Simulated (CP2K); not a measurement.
**PM3 run of C2H8B2 (SMILES BB(C)C)**

What is the vertical ionisation energy of C2H8B2 at PM3? Input form: an ASE script.

The calculation is run with CP2K 2026.2.

2 further runs of the same task are left out: 2 set aside as unsound or not needed.

## 1. The system as given

C2H8B2: 12 atoms, total charge 0, spin state singlet. As SMILES, `BB(C)C`. Geometry: relaxed at GFN2-xTB.

Bond lengths: B1–B2 1.631 Å, B2–C3 1.589 Å, B2–C4 1.589 Å, B1–H5 1.173 Å, B1–H6 1.174 Å, C3–H7 1.088 Å, C3–H8 1.091 Å, C3–H9 1.088 Å, C4–H10 1.091 Å, C4–H11 1.088 Å, C4–H12 1.088 Å. Some angles: B1–B2–C3 122.6°, B1–B2–C4 122.1°, C3–B2–C4 115.3°, B2–B1–H5 122.8°, B2–B1–H6 122.8°, B2–C3–H7 114.4°, B2–C3–H8 107.6°, B2–C3–H9 113.2°, B2–C4–H10 107.6°, B2–C4–H11 113.3°.

## 2. Energy and gradient at PM3

Contents of run.py:

```python
import numpy as np
from ase import Atoms
from ase.calculators.cp2k import CP2K

atoms = Atoms(['B', 'B', 'C', 'C', 'H', 'H', 'H', 'H', 'H', 'H', 'H', 'H'],
              positions=[(-1.042110, 1.455190, -0.118040),
                         (-0.094080, 0.132300, -0.007650),
                         (0.366310, -0.475550, 1.385940),
                         (0.432740, -0.639370, -1.292810),
                         (-0.611750, 2.546790, -0.123510),
                         (-2.211770, 1.393960, -0.203090),
                         (-0.305620, -0.259830, 2.213730),
                         (1.326390, -0.024900, 1.640330),
                         (0.530100, -1.550800, 1.352080),
                         (-0.301960, -1.406440, -1.540430),
                         (1.375900, -1.156230, -1.128770),
                         (0.535850, -0.015120, -2.177750)])
atoms.set_cell([19.6, 20.1, 20.4])
atoms.center()
cp2k_input = """
&FORCE_EVAL
    METHOD QUICKSTEP
    &DFT
        &QS
            METHOD PM3
            EPS_DEFAULT 1.0E-10
            &SE
                &COULOMB
                    CUTOFF [angstrom] 50
                    RC_RANGE [angstrom] 0
                &END COULOMB
                &EXCHANGE
                    CUTOFF [angstrom] 50
                    RC_RANGE [angstrom] 0
                &END EXCHANGE
            &END SE
        &END QS
        ! cluster boundary conditions
        &POISSON
            PERIODIC NONE
            POISSON_SOLVER ANALYTIC
        &END POISSON
        &SCF
            SCF_GUESS ATOMIC
            EPS_SCF 1.0E-06
            MAX_SCF 80
            &DIAGONALIZATION
                ALGORITHM STANDARD
            &END DIAGONALIZATION
            &MIXING
                METHOD DIRECT_P_MIXING
                ALPHA 0.4
            &END MIXING
        &END SCF
        &PRINT
            &MOMENTS
                PERIODIC F
                REFERENCE COM
                MAX_MOMENT 1
            &END MOMENTS
            &MO ON
                ENERGIES T
                OCCUPATION_NUMBERS T
                NDIGITS 6
                &EACH
                    QS_SCF 0
                &END EACH
                ADD_LAST NUMERIC
            &END MO
            &HIRSHFELD OFF
            &END HIRSHFELD
        &END PRINT
    &END DFT
    ! structure
    &SUBSYS
    &END SUBSYS
&END FORCE_EVAL
"""
calculator = CP2K(command="cp2k.psmp -s", label="qs", inp=cp2k_input, basis_set=None, basis_set_file=None, potential_file=None, pseudo_potential=None, xc=None, cutoff=None, max_scf=None, charge=None, uks=False,
            force_eval_method=None, print_level="LOW", poisson_solver=None, stress_tensor=False)
atoms.calc = calculator
e = atoms.get_potential_energy()
f = atoms.get_forces()
print(f"energy = {e:.6f} eV")
print("forces (eV/angstrom):")
for s, v in zip(atoms.get_chemical_symbols(), f):
    print(f"{s:2s} {v[0]:10.5f} {v[1]:10.5f} {v[2]:10.5f}")
```

On the command line:

```console
$ OMP_NUM_THREADS=1 python run.py
```

Standard output:

```text
energy = -476.331934 eV
forces (eV/angstrom):
B     0.45841   -0.67563    0.05262
B     0.34995   -0.49202    0.02978
C    -0.16432    0.64546   -0.49936
C    -0.60582    0.42362    0.40748
H     0.23096    0.03683    0.01348
H    -0.08307   -0.20586    0.00821
H    -0.25629    0.04626   -0.02457
H     0.15310    0.14793   -0.08015
H    -0.12909   -0.17198   -0.19679
H    -0.19621   -0.09100    0.07588
H     0.19277    0.07736    0.20848
H     0.04962    0.25904    0.00495
```

qs.out:

```text
CP2K| version string:                                       CP2K version 2026.2
 CP2K| Input file name                                                    qs.inp

 GLOBAL| Basis set file name                                           BASIS_SET
 GLOBAL| Potential file name                                           POTENTIAL
 GLOBAL| Coordinate file name                                      __STD_INPUT__
 GLOBAL| Method name                                                        CP2K
 GLOBAL| Project name                                                         qs
 GLOBAL| Run type                                                   ENERGY_FORCE
 GLOBAL| FFT library                                                       FFTW3
 GLOBAL| Diagonalization library                                       ScaLAPACK
 GLOBAL| Global print level                                                  LOW
 GLOBAL| Total number of message passing processes                             1
 GLOBAL| Number of threads for this process                                    1
 GLOBAL| CPU model name                                                  UNKNOWN

 GENERATE|  Preliminary Number of Bonds generated:                             0
 GENERATE|  Achieved consistency in connectivity generation.

 *** WARNING in qs_kind_types.F:2264 :: Information provided in the input ***
[... 5 lines left out ...]
 *** WARNING in qs_kind_types.F:2264 :: Information provided in the input ***
[... 75 lines left out ...]
  *** SCF run converged in    18 steps ***
[... 9 lines left out ...]
  Heat of formation [kcal/mol]:                                -9.24763598293926
[... 13 lines left out ...]
 SE_DIPOLE| Moment [a.u.]          -0.07187962       0.09995431      -0.00851513
[... 1 line left out ...]
 SE_DIPOLE| Derivative [a.u.]       0.00000000       0.00000000       0.00000000
[... 27 lines left out ...]
 -------------------------------------------------------------------------------
```

Wall time 0.84 s (1 thread of Arm Neoverse V1, shared host).

## 3. The doublet cation

Contents of job.py:

```python
import numpy as np
from ase import Atoms
from ase.calculators.cp2k import CP2K

atoms = Atoms(['B', 'B', 'C', 'C', 'H', 'H', 'H', 'H', 'H', 'H', 'H', 'H'],
              positions=[(-1.042110, 1.455190, -0.118040),
                         (-0.094080, 0.132300, -0.007650),
                         (0.366310, -0.475550, 1.385940),
                         (0.432740, -0.639370, -1.292810),
                         (-0.611750, 2.546790, -0.123510),
                         (-2.211770, 1.393960, -0.203090),
                         (-0.305620, -0.259830, 2.213730),
                         (1.326390, -0.024900, 1.640330),
                         (0.530100, -1.550800, 1.352080),
                         (-0.301960, -1.406440, -1.540430),
                         (1.375900, -1.156230, -1.128770),
                         (0.535850, -0.015120, -2.177750)])
atoms.set_cell([19.6, 20.1, 20.4])
atoms.center()
inp = """
&FORCE_EVAL
  METHOD QS
  &DFT
    CHARGE 1
    MULTIPLICITY 2
    SPIN_POLARIZED T
    &QS
      METHOD PM3
      EPS_DEFAULT 1.0E-10
      &SE
        &COULOMB
          CUTOFF [angstrom] 50
          RC_RANGE [angstrom] 0
        &END COULOMB
        &EXCHANGE
          CUTOFF [angstrom] 50
          RC_RANGE [angstrom] 0
        &END EXCHANGE
      &END SE
    &END QS
    &POISSON
      PERIODIC NONE
      POISSON_SOLVER ANALYTIC
    &END POISSON
    &SCF
      SCF_GUESS ATOMIC
      EPS_SCF 1.0E-06
      MAX_SCF 50
      &OT
        MINIMIZER DIIS
        PRECONDITIONER FULL_ALL
      &END OT
      &OUTER_SCF
        EPS_SCF 1.0E-06
        MAX_SCF 10
      &END OUTER_SCF
    &END SCF
    &PRINT
      &MOMENTS
        PERIODIC F
        REFERENCE COM
        MAX_MOMENT 1
      &END MOMENTS
      &MO_CUBES
        NLUMO 5
        NHOMO -1
        WRITE_CUBE F
      &END MO_CUBES
      &HIRSHFELD OFF
      &END HIRSHFELD
    &END PRINT
  &END DFT
  &SUBSYS
  &END SUBSYS
&END FORCE_EVAL
"""
cp2k = CP2K(command="cp2k.psmp -s", label="calc", inp=inp, basis_set=None, basis_set_file=None, potential_file=None, pseudo_potential=None, xc=None, cutoff=None, max_scf=None, charge=None, uks=False,
            force_eval_method=None, print_level="LOW", poisson_solver=None, stress_tensor=False)
atoms.calc = cp2k
e = atoms.get_potential_energy()
f = atoms.get_forces()
print(f"energy = {e:.6f} eV")
print("forces (eV/angstrom):")
for s, v in zip(atoms.get_chemical_symbols(), f):
    print(f"{s:2s} {v[0]:10.5f} {v[1]:10.5f} {v[2]:10.5f}")
```

On the command line:

```console
$ OMP_NUM_THREADS=1 python job.py
```

Standard output:

```text
energy = -465.988208 eV
forces (eV/angstrom):
B    -1.67500    2.30544   -0.20121
B     2.58463   -3.61148    0.29819
C    -0.42794    1.13384   -1.10476
C    -1.03173    0.89792    0.92656
H     0.67230   -0.11287    0.05190
H    -0.08383   -0.67401    0.02262
H    -0.36597    0.03644    0.07302
H     0.26692    0.13125   -0.03515
H    -0.10930   -0.26613   -0.14141
H    -0.21657   -0.20893    0.04122
H     0.27847    0.02214    0.16640
H     0.10803    0.34638   -0.09737
```

calc.out:

```text
CP2K| version string:                                       CP2K version 2026.2
 CP2K| Input file name                                                  calc.inp

 GLOBAL| Basis set file name                                           BASIS_SET
 GLOBAL| Potential file name                                           POTENTIAL
 GLOBAL| Coordinate file name                                      __STD_INPUT__
 GLOBAL| Method name                                                        CP2K
 GLOBAL| Project name                                                       calc
 GLOBAL| Run type                                                   ENERGY_FORCE
 GLOBAL| FFT library                                                       FFTW3
 GLOBAL| Diagonalization library                                       ScaLAPACK
 GLOBAL| Global print level                                                  LOW
 GLOBAL| Total number of message passing processes                             1
 GLOBAL| Number of threads for this process                                    1
 GLOBAL| CPU model name                                                  UNKNOWN

 GENERATE|  Preliminary Number of Bonds generated:                             0
 GENERATE|  Achieved consistency in connectivity generation.

[... 3 lines left out ...]
 *** WARNING in qs_kind_types.F:2264 :: Information provided in the input ***
[... 79 lines left out ...]
  Step     Update method      Time    Convergence         Total energy    Change
[... 17 lines left out ...]
  Heat of formation [kcal/mol]:                               229.41972441195946
[... 14 lines left out ...]
  Step     Update method      Time    Convergence         Total energy    Change
[... 14 lines left out ...]
  Total energy [eV]:                                         -465.98820830682234
[... 4 lines left out ...]
  outer SCF iter =    2 RMS gradient =   0.50E-06 energy =        -17.1247523008
[... 2 lines left out ...]
 SE_DIPOLE| Dipole type                                             non-periodic
[... 1 line left out ...]
 SE_DIPOLE| Moment [Debye]          2.15513515      -3.00880556       0.23955988
[... 2 lines left out ...]
 *** WARNING in qs_scf_post_se.F:140 :: Printing of MO cube files not ***
[... 28 lines left out ...]
 -------------------------------------------------------------------------------
```

It took 1.9 s on 1 thread of Arm Neoverse V1, shared host.

## 4. Summary of results

Level: PM3.

| quantity | value |
| --- | --- |
| singlet C2H8B2: total energy | -17.50488 Eh |
| singlet C2H8B2: dipole moment | 0.31 D |
| singlet C2H8B2: HOMO energy | -10.73 eV |
| singlet C2H8B2: heat of formation | -9.2 kcal/mol |
| doublet cation: total energy | -17.12475 Eh |
| doublet cation: heat of formation | 229.3 kcal/mol |
| vertical ionisation energy (to the doublet cation) | 10.344 eV |

In words: Removing an electron at fixed nuclei costs 10.34 eV (239 kcal/mol).
